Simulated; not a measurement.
**CH4BClOSi: geometry optimisation**

The task: find the minimum of CH4BClOSi nearest to the start.

The runs use an electronic-structure code; RKS PBE0-D4/def2-SVP.

### 1 The system as given

SMILES `ClB1CO[SiH2]1`, 9 atoms, charge 0, spin multiplicity 1.

Atoms are counted from 1 here; the program's logs count them from 0.

Bond lengths: Cl1–B2 1.740 Å, B2–C3 1.589 Å, B2–Si5 2.023 Å, C3–O4 1.458 Å, C3–H6 1.118 Å, C3–H7 1.118 Å, O4–Si5 1.726 Å, Si5–H8 1.509 Å, Si5–H9 1.509 Å. Angles: Cl1–B2–C3 130.1°, Cl1–B2–Si5 146.3°, C3–B2–Si5 83.6°, B2–C3–O4 100.4°, B2–C3–H6 114.1°, B2–C3–H7 114.3°, O4–C3–H6 111.2°, O4–C3–H7 111.2°, H6–C3–H7 105.8°, C3–O4–Si5 99.1°, B2–Si5–O4 76.9°, B2–Si5–H8 121.5°, B2–Si5–H9 121.4°, O4–Si5–H8 113.0°, O4–Si5–H9 113.0°, H8–Si5–H9 107.4°.

As a file:

```xyz
9

Cl   -2.5115    1.1536    0.1388
B    -0.9429    0.4108    0.0191
C     0.3619    0.6281    0.8990
O     1.2702   -0.3184    0.2617
Si    0.2170   -0.9233   -0.9647
H     0.7706    1.6683    0.8605
H     0.2291    0.3926    1.9839
H    -0.0246   -2.4087   -0.8543
H     0.7186   -0.6493   -2.3612
```

### 2 Relaxation

Input file input.yaml:

```yaml
crystal:
  periodic: [false, false, false]
  atoms:
    - { symbol: Cl, position_ang: [-2.511542, 1.153579, 0.138776] }
    - { symbol: B, position_ang: [-0.942904, 0.410782, 0.019116] }
    - { symbol: C, position_ang: [0.361929, 0.62809, 0.89897] }
    - { symbol: O, position_ang: [1.270201, -0.318429, 0.261691] }
    - { symbol: Si, position_ang: [0.21699, -0.923285, -0.964671] }
    - { symbol: H, position_ang: [0.770639, 1.668327, 0.86051] }
    - { symbol: H, position_ang: [0.229148, 0.392604, 1.983905] }
    - { symbol: H, position_ang: [-0.024584, -2.408713, -0.854293] }
    - { symbol: H, position_ang: [0.718623, -0.649254, -2.361204] }
basis:
  gaussian: { orbitals: def2-SVP }
hamiltonian:
  xc: pbe0
  dispersion: d4
output:
  forces: true
relax:
  f_tol: 0.003
  max_steps: 120
```

On the command line:

```
> dft run input.yaml --threads 1 --pin off --max-ram 2560MiB --backend cpu --events-out ev --progress --plain --runs-dir out
```

What it wrote:

```text
Warning: RAYON_NUM_THREADS=1 ignored (pool sized by the plan → 1); use --threads N
The last accepted step is kept in <dir> (removed where the run ends without a failure and the disk answers)
Engine: dft, aarch64-unknown-linux-gnu
Functional definition: PBE0
  parameter a = 0.25
  parameter kappa = 0.804
  parameter beta = 0.06672455060314922
  exchange = (1 - a)*pbe_x(kappa = kappa, mu = beta*pi^2/3) + a*exact_x
  correlation = pbe_c(beta = beta)
1030 factors; integrals over basis functions are off by at most 5.3e-4 eV
mean field evaluation 1: about -24201.0611 eV, gradient 4.3e1 eV
mean field evaluation 2: about -24192.8342 eV, gradient 7.6e1 eV
mean field evaluation 4: about -24205.0622 eV, gradient 4.3e0 eV
mean field evaluation 8: about -24205.1338 eV, gradient 3.8e-2 eV
mean field evaluation 16: about -24205.1338 eV, gradient 3.1e-5 eV
mean field -24205.13377527 eV, -889.5222594121 hartree, gradient 3.1e-5 eV, S^2 0.000000; 0 other end points of the search recorded, 0 dependent functions left out
the calculation of the forces begins
reference -24205.13380156 eV, -889.5222603783 hartree; 27, 27 occupied and 71, 71 virtual orbitals, 1030 factors
relax step   1: F+E_penalty+E_count = -24205.31584768 eV  Δ(F+E_penalty+E_count) = +0.000e0 eV  max|allowed force component| = 6.590e-1 eV/Å  Δτ_max = 0.0000 Å  (26 SCF iters, accepted)
these checks for a lower state are left out or cut short: starts, cluster_reference, orbital_swaps, neighbouring_geometries, increment
1030 factors; integrals over basis functions are off by at most 5.1e-4 eV
mean field -24205.14866796 eV, -889.5228067083 hartree, gradient 2.5e-5 eV, S^2 0.000000; 0 other end points of the search recorded, 0 dependent functions left out
the calculation of the forces begins
reference -24205.14869416 eV, -889.5228076714 hartree; 27, 27 occupied and 71, 71 virtual orbitals, 1030 factors
relax step   2: F+E_penalty+E_count = -24205.33129364 eV  Δ(F+E_penalty+E_count) = -1.545e-2 eV  max|allowed force component| = 3.249e-1 eV/Å  Δτ_max = 0.0170 Å  (31 SCF iters, accepted)
these checks for a lower state are left out or cut short: starts, cluster_reference, orbital_swaps, neighbouring_geometries, increment
1030 factors; integrals over basis functions are off by at most 5.0e-4 eV
mean field -24205.15190695 eV, -889.5229257393 hartree, gradient 2.5e-5 eV, S^2 0.000000; 0 other end points of the search recorded, 0 dependent functions left out
the calculation of the forces begins
reference -24205.15193310 eV, -889.5229267001 hartree; 27, 27 occupied and 71, 71 virtual orbitals, 1030 factors
relax step   3: F+E_penalty+E_count = -24205.33480940 eV  Δ(F+E_penalty+E_count) = -3.516e-3 eV  max|allowed force component| = 5.076e-2 eV/Å  Δτ_max = 0.0098 Å  (31 SCF iters, accepted)
these checks for a lower state are left out or cut short: starts, cluster_reference, orbital_swaps, neighbouring_geometries, increment
1030 factors; integrals over basis functions are off by at most 5.0e-4 eV
mean field evaluation 32: about -24205.1519 eV, gradient 1.5e-1 eV
mean field -24205.15200641 eV, -889.5229293941 hartree, gradient 1.5e-5 eV, S^2 0.000000; 0 other end points of the search recorded, 0 dependent functions left out
the calculation of the forces begins
reference -24205.15203255 eV, -889.5229303547 hartree; 27, 27 occupied and 71, 71 virtual orbitals, 1030 factors
relax step   4: F+E_penalty+E_count = -24205.33491260 eV  Δ(F+E_penalty+E_count) = -1.032e-4 eV  max|allowed force component| = 1.900e-2 eV/Å  Δτ_max = 0.0022 Å  (24 SCF iters, accepted)
these checks for a lower state are left out or cut short: starts, cluster_reference, orbital_swaps, neighbouring_geometries, increment
1030 factors; integrals over basis functions are off by at most 5.0e-4 eV
mean field -24205.15203235 eV, -889.5229303474 hartree, gradient 6.2e-5 eV, S^2 0.000000; 0 other end points of the search recorded, 0 dependent functions left out
the calculation of the forces begins
reference -24205.15205848 eV, -889.5229313079 hartree; 27, 27 occupied and 71, 71 virtual orbitals, 1030 factors
relax step   5: F+E_penalty+E_count = -24205.33492601 eV  Δ(F+E_penalty+E_count) = -1.341e-5 eV  max|allowed force component| = 3.048e-3 eV/Å  Δτ_max = 0.0012 Å  (21 SCF iters, accepted)
these checks for a lower state are left out or cut short: starts, cluster_reference, orbital_swaps, neighbouring_geometries, increment
1030 factors; integrals over basis functions are off by at most 5.0e-4 eV
mean field -24205.15204292 eV, -889.5229307360 hartree, gradient 1.4e-5 eV, S^2 0.000000; 0 other end points of the search recorded, 0 dependent functions left out
the calculation of the forces begins
reference -24205.15206906 eV, -889.5229316965 hartree; 27, 27 occupied and 71, 71 virtual orbitals, 1030 factors
relax step   6: F+E_penalty+E_count = -24205.33493379 eV  Δ(F+E_penalty+E_count) = -7.787e-6 eV  max|allowed force component| = 1.182e-3 eV/Å  Δτ_max = 0.0030 Å  (25 SCF iters, accepted)
1030 factors; integrals over basis functions are off by at most 5.0e-4 eV
mean field -24205.15204292 eV, -889.5229307360 hartree, gradient 1.4e-5 eV, S^2 0.000000; 1 other end points of the search recorded, 0 dependent functions left out
the calculation of the forces begins
reference -24205.15206906 eV, -889.5229316965 hartree; 27, 27 occupied and 71, 71 virtual orbitals, 1030 factors
Total energy: -24205.33495993 eV, -889.5296528121 hartree
Atom 0 at    -2.495101     1.159681     0.139040 Å, force     0.001018    -0.000070     0.000238 eV/Å
Atom 1 at    -0.940889     0.407248     0.017108 Å, force    -0.000653     0.000256    -0.000198 eV/Å
Atom 2 at     0.361700     0.620606     0.891619 Å, force    -0.001182     0.000122    -0.001113 eV/Å
Atom 3 at     1.258907    -0.308108     0.252212 Å, force     0.000687     0.000497     0.000532 eV/Å
Atom 4 at     0.224369    -0.920346    -0.956911 Å, force    -0.000275    -0.000161    -0.000164 eV/Å
Atom 5 at     0.760268     1.654128     0.856889 Å, force     0.000199     0.000090     0.000192 eV/Å
Atom 6 at     0.226853     0.376529     1.964181 Å, force     0.000144    -0.000654     0.000375 eV/Å
Atom 7 at    -0.017951    -2.391464    -0.836936 Å, force     0.000104     0.000062     0.000231 eV/Å
Atom 8 at     0.710344    -0.644573    -2.344404 Å, force    -0.000044    -0.000142    -0.000094 eV/Å
Dipole moment:    -0.226730     0.108439     0.015476 e Å
```

Wall time 36 s (1 thread of Arm Neoverse V1, shared host); peak memory 0.2 GiB.

Step by step:

| step | energy from step 1 (eV) | largest force component (eV/Å) |
| --- | --- | --- |
| 1 | 0.0000 | 0.6590 |
| 2 | -0.0154 | 0.3249 |
| 3 | -0.0190 | 0.0508 |
| 4 | -0.0191 | 0.0190 |
| 5 | -0.0191 | 0.0030 |
| 6 | -0.0191 | 0.0012 |

Bond lengths before and after, largest changes first:

| bond | before (Å) | after (Å) | change (Å) |
| --- | --- | --- | --- |
| O4–Si5 | 1.726 | 1.705 | -0.021 |
| C3–O4 | 1.458 | 1.441 | -0.017 |
| Si5–H8 | 1.509 | 1.496 | -0.013 |
| Si5–H9 | 1.509 | 1.496 | -0.013 |
| C3–H6 | 1.118 | 1.108 | -0.010 |
| C3–H7 | 1.118 | 1.108 | -0.010 |
| Cl1–B2 | 1.740 | 1.731 | -0.009 |
| B2–Si5 | 2.023 | 2.017 | -0.006 |

### 3 Outcome

| quantity | value |
| --- | --- |
| energy gained | 0.0191 eV |
| root mean square move | 0.018 Å |
| dipole moment | 1.21 D |

Bond lengths: Cl1–B2 1.731 Å, B2–C3 1.583 Å, B2–Si5 2.017 Å, C3–O4 1.441 Å, C3–H6 1.108 Å, C3–H7 1.108 Å, O4–Si5 1.705 Å, Si5–H8 1.496 Å, Si5–H9 1.496 Å. Angles: Cl1–B2–C3 129.9°, Cl1–B2–Si5 147.0°, C3–B2–Si5 83.1°, B2–C3–O4 100.4°, B2–C3–H6 113.8°, B2–C3–H7 113.9°, O4–C3–H6 111.3°, O4–C3–H7 111.3°, H6–C3–H7 106.2°, C3–O4–Si5 99.7°, B2–Si5–O4 76.8°, B2–Si5–H8 121.0°, B2–Si5–H9 120.9°, O4–Si5–H8 113.2°, O4–Si5–H9 113.2°, H8–Si5–H9 108.0°. No frequencies were computed here.
